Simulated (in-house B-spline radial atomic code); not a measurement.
# Cn¹⁹⁺: excited configurations

How much energy does it take to promote electrons of Cn¹⁹⁺ to other shells? Each configuration is solved by itself and compared with the reference.

Program: in-house B-spline radial atomic code version 1. Level of theory: Dirac-Hartree-Fock, average of configuration, Fermi nucleus, basis-set limit. These are calculated values, not measurements, unless marked.

### 1 Starting point

| Property | Result |
| --- | --- |
| element | copernicium (Z = 112) |
| charge | +19 |
| electrons | 93 |
| configuration | [Rn] 5f7 |
| Hamiltonian | Dirac-Coulomb |
| nucleus | Fermi, rms radius 6.072 fm |

Outer shells as boxes (Hund's rule):

[Rn] 5f7
```
[Rn] core
5f [↑ ][↑ ][↑ ][↑ ][↑ ][↑ ][↑ ]
```

The boxes draw the filling by Hund's rule, which heavy ions in jj coupling don't follow; these runs average over all states of the configuration.

The configuration is taken from the isoelectronic series, and need not be the lowest at this charge.

Settings of the run:

```ini
Z = 112
electrons = 93.0
configuration = [Rn] 5f7
hamiltonian = dirac
method = hf
spin_polarised = False
nucleus = fermi
rms_radius = 6.071585889341805
mass_number = 285
atomic_mass = 285.177227
speed_of_light = 137.035999084
```

The reference is known from an earlier run: -47198.346158 hartree in all. Up to eight levels, counted from the top:

```tsv
orbital	occupation	energy (eV)	<r> (bohr)
5p3/2	4	-907.48	0.5347
5d3/2	4	-733.46	0.5602
5d5/2	6	-699.95	0.5816
6s1/2	2	-529.80	0.8497
5f5/2	3	-496.55	0.6330
5f7/2	4	-488.81	0.6437
6p1/2	2	-478.59	0.8796
6p3/2	4	-409.36	1.010
```

### 2 Configuration [Xe] 4f14 5d10 5f7 6s2 6p5 10s1

Settings: those of step 1 with these lines changed.

```diff
@@ -2,3 +2,3 @@
 electrons = 93.0
-configuration = [Rn] 5f7
+configuration = [Xe] 4f14 5d10 5f7 6s2 6p5 10s1
 hamiltonian = dirac
```

The program writes no log. Results of the run, from its result record (rounded, main fields):

```text
{
  "status": "converged",
  "iterations": 9,
  "energy [hartree]": {"total": -47186.1414768, "kinetic": 67329.1989651, "nuclear": -129108.34605, "coulomb": 15245.6178379, "exact_exchange": -652.612230039},
  "breit [hartree]": {"gaunt": 88.70757, "retardation": -8.972174, "frequency_dependence": -2.556198},
  "qed [hartree]": {"uehling": -30.98984, "wichmann_kroll": 1.958105},
  "recoil [hartree]": 0.04389432,
  "orbitals [hartree, bohr; first row names the columns]": [
    ["name", "occ", "eps", "<r>"],
    ["1s1/2", 2.0, -7087.9528, 0.0098231],
    ["2s1/2", 2.0, -1462.1574, 0.040268],
    ["2p1/2", 2.0, -1422.9632, 0.031274],
    ["2p3/2", 4.0, -1024.4019, 0.044632],
    ["3s1/2", 2.0, -408.17605, 0.10672],
    ["3p1/2", 2.0, -389.33523, 0.098719],
    ["3p3/2", 4.0, -292.32201, 0.12242],
    ["3d3/2", 4.0, -263.21919, 0.10447],
    ["3d5/2", 6.0, -246.73341, 0.11092],
    ["4s1/2", 2.0, -130.53713, 0.22895],
    ["4p1/2", 2.0, -121.32463, 0.22453],
    ["4p3/2", 4.0, -93.367858, 0.26674],
    ["4d3/2", 4.0, -79.077091, 0.2582],
    ["4d5/2", 6.0, -74.530953, 0.2695],
    ["5s1/2", 2.0, -46.500975, 0.45131],
    ["5p1/2", 2.0, -42.254641, 0.45851],
    ["5p3/2", 4.0, -34.043209, 0.53503],
    ["4f5/2", 6.0, -55.832338, 0.24896],
    ["4f7/2", 8.0, -54.509578, 0.25421],
    ["5d3/2", 4.0, -27.646753, 0.55896],
    ["5d5/2", 6.0, -26.412951, 0.58034],
    ["5f5/2", 3.0, -18.925193, 0.6302],
    ["5f7/2", 4.0, -18.640145, 0.64075],
    ["6s1/2", 2.0, -20.013454, 0.84456],
    ["6p1/2", 1.6667, -18.171251, 0.87386],
    ["6p3/2", 3.3333, -15.59122, 1.0008],
    ["10s1/2", 1.0, -3.6659316, 4.1158]
  ],
  "sum_r [bohr^k]": {"-1": 1153.644, "1": 35.20503, "2": 37.28148},
  "energy_minus_base [hartree]": 12.2046816
}
```

It took 2.5 s on 1 thread, shared host.

energy_minus_base is the energy less that of the reference run.

### 3 [Xe] 4f14 5d9 5f7 6s2 6p6 8d1

Settings: those of step 2 with these lines changed.

```diff
@@ -2,3 +2,3 @@
 electrons = 93.0
-configuration = [Xe] 4f14 5d10 5f7 6s2 6p5 10s1
+configuration = [Xe] 4f14 5d9 5f7 6s2 6p6 8d1
 hamiltonian = dirac
```

From the record:

```text
{
  "status": "converged",
  "iterations": 9,
  "energy [hartree]": {"total": -47177.5843786, "kinetic": 67324.5366918, "nuclear": -129069.918129, "coulomb": 15218.8393701, "exact_exchange": -651.042310986},
  "breit [hartree]": {"gaunt": 88.70953, "retardation": -8.971977, "frequency_dependence": -2.558143},
  "qed [hartree]": {"uehling": -30.99161, "wichmann_kroll": 1.95825},
  "recoil [hartree]": 0.04390128,
  "orbitals [hartree, bohr; first row names the columns]": [
    ["name", "occ", "eps", "<r>"],
    ["1s1/2", 2.0, -7088.3225, 0.0098231],
    ["2s1/2", 2.0, -1462.5636, 0.040268],
    ["2p1/2", 2.0, -1423.3672, 0.031274],
    ["2p3/2", 4.0, -1024.809, 0.044631],
    ["3s1/2", 2.0, -408.55476, 0.10672],
    ["3p1/2", 2.0, -389.7193, 0.098713],
    ["3p3/2", 4.0, -292.69552, 0.12241],
    ["3d3/2", 4.0, -263.59641, 0.10447],
    ["3d5/2", 6.0, -247.10796, 0.11092],
    ["4s1/2", 2.0, -130.87319, 0.22892],
    ["4p1/2", 2.0, -121.66131, 0.22449],
    ["4p3/2", 4.0, -93.695389, 0.26665],
    ["4d3/2", 4.0, -79.395568, 0.2584],
    ["4d5/2", 6.0, -74.846477, 0.26971],
    ["5s1/2", 2.0, -46.728308, 0.45038],
    ["5p1/2", 2.0, -42.460843, 0.45693],
    ["5p3/2", 4.0, -34.195445, 0.5326],
    ["4f5/2", 6.0, -56.160347, 0.24882],
    ["4f7/2", 8.0, -54.836228, 0.25406],
    ["5d3/2", 3.6, -27.833356, 0.5568],
    ["5d5/2", 5.4, -26.588016, 0.57774],
    ["5f5/2", 3.0, -19.048414, 0.62618],
    ["5f7/2", 4.0, -18.75618, 0.63644],
    ["6s1/2", 2.0, -20.126358, 0.84151],
    ["6p1/2", 2.0, -18.219674, 0.86997],
    ["6p3/2", 4.0, -15.593589, 0.99618],
    ["8d3/2", 0.4, -5.4008879, 2.6735],
    ["8d5/2", 0.6, -5.3086587, 2.7216]
  ],
  "sum_r [bohr^k]": {"-1": 1153.301, "1": 34.07938, "2": 27.10264},
  "energy_minus_base [hartree]": 20.7617799
}
```

Wall time 1.6 s (1 thread, shared host).

### 4 [Xe] 4f13 5d10 5f7 6s2 6p6 9f1

Settings: those of step 3 with these lines changed.

```diff
@@ -2,3 +2,3 @@
 electrons = 93.0
-configuration = [Xe] 4f14 5d9 5f7 6s2 6p6 8d1
+configuration = [Xe] 4f13 5d10 5f7 6s2 6p6 9f1
 hamiltonian = dirac
```

From the record:

```text
{
  "status": "converged",
  "iterations": 9,
  "energy [hartree]": {"total": -47147.931286, "kinetic": 67302.0692758, "nuclear": -128933.298357, "coulomb": 15131.5819057, "exact_exchange": -648.284110093},
  "breit [hartree]": {"gaunt": 88.72036, "retardation": -8.976799, "frequency_dependence": -2.560156},
  "qed [hartree]": {"uehling": -30.99498, "wichmann_kroll": 1.958463},
  "recoil [hartree]": 0.04390231,
  "orbitals [hartree, bohr; first row names the columns]": [
    ["name", "occ", "eps", "<r>"],
    ["1s1/2", 2.0, -7089.5754, 0.0098231],
    ["2s1/2", 2.0, -1463.9186, 0.04027],
    ["2p1/2", 2.0, -1424.6932, 0.031275],
    ["2p3/2", 4.0, -1026.1832, 0.044635],
    ["3s1/2", 2.0, -410.04892, 0.10671],
    ["3p1/2", 2.0, -391.20224, 0.098709],
    ["3p3/2", 4.0, -294.16765, 0.12238],
    ["3d3/2", 4.0, -265.06341, 0.10444],
    ["3d5/2", 6.0, -248.57744, 0.11088],
    ["4s1/2", 2.0, -132.04467, 0.22848],
    ["4p1/2", 2.0, -122.83674, 0.22401],
    ["4p3/2", 4.0, -94.705809, 0.26588],
    ["4d3/2", 4.0, -80.417095, 0.25718],
    ["4d5/2", 6.0, -75.82954, 0.26835],
    ["5s1/2", 2.0, -47.283067, 0.44841],
    ["5p1/2", 2.0, -43.023581, 0.45473],
    ["5p3/2", 4.0, -34.651065, 0.52972],
    ["4f5/2", 5.5714, -57.306527, 0.2472],
    ["4f7/2", 7.4286, -55.966811, 0.25235],
    ["5d3/2", 4.0, -28.212391, 0.55326],
    ["5d5/2", 6.0, -26.942852, 0.57416],
    ["5f5/2", 3.0, -19.395803, 0.61977],
    ["5f7/2", 4.0, -19.09575, 0.63005],
    ["6s1/2", 2.0, -20.344105, 0.83787],
    ["6p1/2", 2.0, -18.430156, 0.86596],
    ["6p3/2", 4.0, -15.780381, 0.99207],
    ["9f5/2", 0.42857, -3.415626, 4.1245],
    ["9f7/2", 0.57143, -3.3990456, 4.1462]
  ],
  "sum_r [bohr^k]": {"-1": 1152.081, "1": 35.65939, "2": 38.212},
  "energy_minus_base [hartree]": 50.4148724
}
```

It took 1.6 s on 1 thread, shared host.

### 5 [Rn] 5f6 6g1

Settings: those of step 4 with these lines changed.

```diff
@@ -2,3 +2,3 @@
 electrons = 93.0
-configuration = [Xe] 4f13 5d10 5f7 6s2 6p6 9f1
+configuration = [Rn] 5f6 6g1
 hamiltonian = dirac
```

From the record:

```text
{
  "status": "converged",
  "iterations": 9,
  "energy [hartree]": {"total": -47187.2546129, "kinetic": 67334.7838795, "nuclear": -129121.898198, "coulomb": 15252.4433821, "exact_exchange": -652.583676883},
  "breit [hartree]": {"gaunt": 88.73405, "retardation": -8.975797, "frequency_dependence": -2.558297},
  "qed [hartree]": {"uehling": -30.99076, "wichmann_kroll": 1.958197},
  "recoil [hartree]": 0.04389715,
  "orbitals [hartree, bohr; first row names the columns]": [
    ["name", "occ", "eps", "<r>"],
    ["1s1/2", 2.0, -7087.8509, 0.0098231],
    ["2s1/2", 2.0, -1462.1145, 0.040269],
    ["2p1/2", 2.0, -1422.9097, 0.031274],
    ["2p3/2", 4.0, -1024.3676, 0.044633],
    ["3s1/2", 2.0, -408.17488, 0.10672],
    ["3p1/2", 2.0, -389.33364, 0.098717],
    ["3p3/2", 4.0, -292.3185, 0.12241],
    ["3d3/2", 4.0, -263.21223, 0.10447],
    ["3d5/2", 6.0, -246.72742, 0.11092],
    ["4s1/2", 2.0, -130.50382, 0.22892],
    ["4p1/2", 2.0, -121.294, 0.22448],
    ["4p3/2", 4.0, -93.325198, 0.26667],
    ["4d3/2", 4.0, -79.032768, 0.25813],
    ["4d5/2", 6.0, -74.483945, 0.26942],
    ["5s1/2", 2.0, -46.417651, 0.45082],
    ["5p1/2", 2.0, -42.166641, 0.45746],
    ["5p3/2", 4.0, -33.926978, 0.53322],
    ["4f5/2", 6.0, -55.788425, 0.24888],
    ["4f7/2", 8.0, -54.464248, 0.25412],
    ["5d3/2", 4.0, -27.502333, 0.55794],
    ["5d5/2", 6.0, -26.259755, 0.57908],
    ["6s1/2", 2.0, -19.880793, 0.84323],
    ["6p1/2", 2.0, -17.978212, 0.87204],
    ["6p3/2", 4.0, -15.36945, 0.99927],
    ["5f5/2", 2.5714, -18.789032, 0.62764],
    ["5f7/2", 3.4286, -18.499422, 0.638],
    ["6g7/2", 0.44444, -6.918466, 1.6365],
    ["6g9/2", 0.55556, -6.9083843, 1.6393]
  ],
  "sum_r [bohr^k]": {"-1": 1153.765, "1": 32.99654, "2": 22.0281},
  "energy_minus_base [hartree]": 11.0915455
}
```

Wall time 1.7 s (1 thread, shared host).

### 6 Run with [Rn] 5f6 6d1

Settings: those of step 5 with these lines changed.

```diff
@@ -2,3 +2,3 @@
 electrons = 93.0
-configuration = [Rn] 5f6 6g1
+configuration = [Rn] 5f6 6d1
 hamiltonian = dirac
```

From the record:

```text
{
  "status": "converged",
  "iterations": 9,
  "energy [hartree]": {"total": -47192.9142468, "kinetic": 67340.358466, "nuclear": -129154.292591, "coulomb": 15274.0582342, "exact_exchange": -653.038355609},
  "breit [hartree]": {"gaunt": 88.74466, "retardation": -8.9776, "frequency_dependence": -2.558233},
  "qed [hartree]": {"uehling": -30.99018, "wichmann_kroll": 1.958161},
  "recoil [hartree]": 0.04389622,
  "orbitals [hartree, bohr; first row names the columns]": [
    ["name", "occ", "eps", "<r>"],
    ["1s1/2", 2.0, -7087.5564, 0.0098231],
    ["2s1/2", 2.0, -1461.8231, 0.040269],
    ["2p1/2", 2.0, -1422.6166, 0.031275],
    ["2p3/2", 4.0, -1024.0784, 0.044633],
    ["3s1/2", 2.0, -407.9112, 0.10672],
    ["3p1/2", 2.0, -389.06713, 0.098721],
    ["3p3/2", 4.0, -292.06038, 0.12242],
    ["3d3/2", 4.0, -262.94836, 0.10448],
    ["3d5/2", 6.0, -246.4659, 0.11092],
    ["4s1/2", 2.0, -130.27286, 0.22893],
    ["4p1/2", 2.0, -121.0626, 0.2245],
    ["4p3/2", 4.0, -93.099133, 0.26669],
    ["4d3/2", 4.0, -78.806598, 0.25816],
    ["4d5/2", 6.0, -74.259147, 0.26944],
    ["5s1/2", 2.0, -46.20801, 0.45083],
    ["5p1/2", 2.0, -41.958111, 0.45745],
    ["5p3/2", 4.0, -33.717483, 0.53323],
    ["4f5/2", 6.0, -55.557737, 0.24892],
    ["4f7/2", 8.0, -54.234308, 0.25416],
    ["5d3/2", 4.0, -27.294874, 0.55804],
    ["5d5/2", 6.0, -26.052599, 0.57922],
    ["6s1/2", 2.0, -19.702477, 0.8454],
    ["6p1/2", 2.0, -17.815079, 0.87486],
    ["6p3/2", 4.0, -15.232697, 1.0031],
    ["5f5/2", 2.5714, -18.57985, 0.6285],
    ["5f7/2", 3.4286, -18.290472, 0.6389],
    ["6d3/2", 0.4, -12.786762, 1.0923],
    ["6d5/2", 0.6, -12.445185, 1.1266]
  ],
  "sum_r [bohr^k]": {"-1": 1154.054, "1": 32.50451, "2": 20.41031},
  "energy_minus_base [hartree]": 5.43191165
}
```

Wall time 1.5 s (1 thread, shared host).

### 7 The excitation energies

| net move | configuration | energy above the reference (eV) | largest <r> (bohr) |
| --- | --- | --- | --- |
| 5f → 6d | [Rn] 5f6 6d1 | 147.81 | 1.13 |
| 5f → 6g | [Rn] 5f6 6g1 | 301.82 | 1.64 |
| 6p → 10s | [Xe] 4f14 5d10 5f7 6s2 6p5 10s1 | 332.11 | 4.12 |
| 5d → 8d | [Xe] 4f14 5d9 5f7 6s2 6p6 8d1 | 564.96 | 2.72 |
| 4f → 9f | [Xe] 4f13 5d10 5f7 6s2 6p6 9f1 | 1371.86 | 4.15 |

Quantum defects of the promoted electron, δ = n − ζ/√(−2ε) with ζ = 20 and ε its orbital energy in hartree:

| promotion | δ |
| --- | --- |
| 6p → 10s | 2.614 |
| 5d → 8d | 1.883 |
| 4f → 9f | 1.337 |

What this shows: The lowest of them is 5f → 6d at 147.81 eV and the highest 4f → 9f at 1371.86 eV. Koopmans' estimate of the ionisation threshold is 409.36 eV; 2 configurations exceed it by over 2 % and could autoionise. Two partly filled shells share a symmetry and can mix in the average, which may lower the energy, for: 5d → 8d; 4f → 9f. These are averages over configurations, without correlation, not spectroscopic levels.
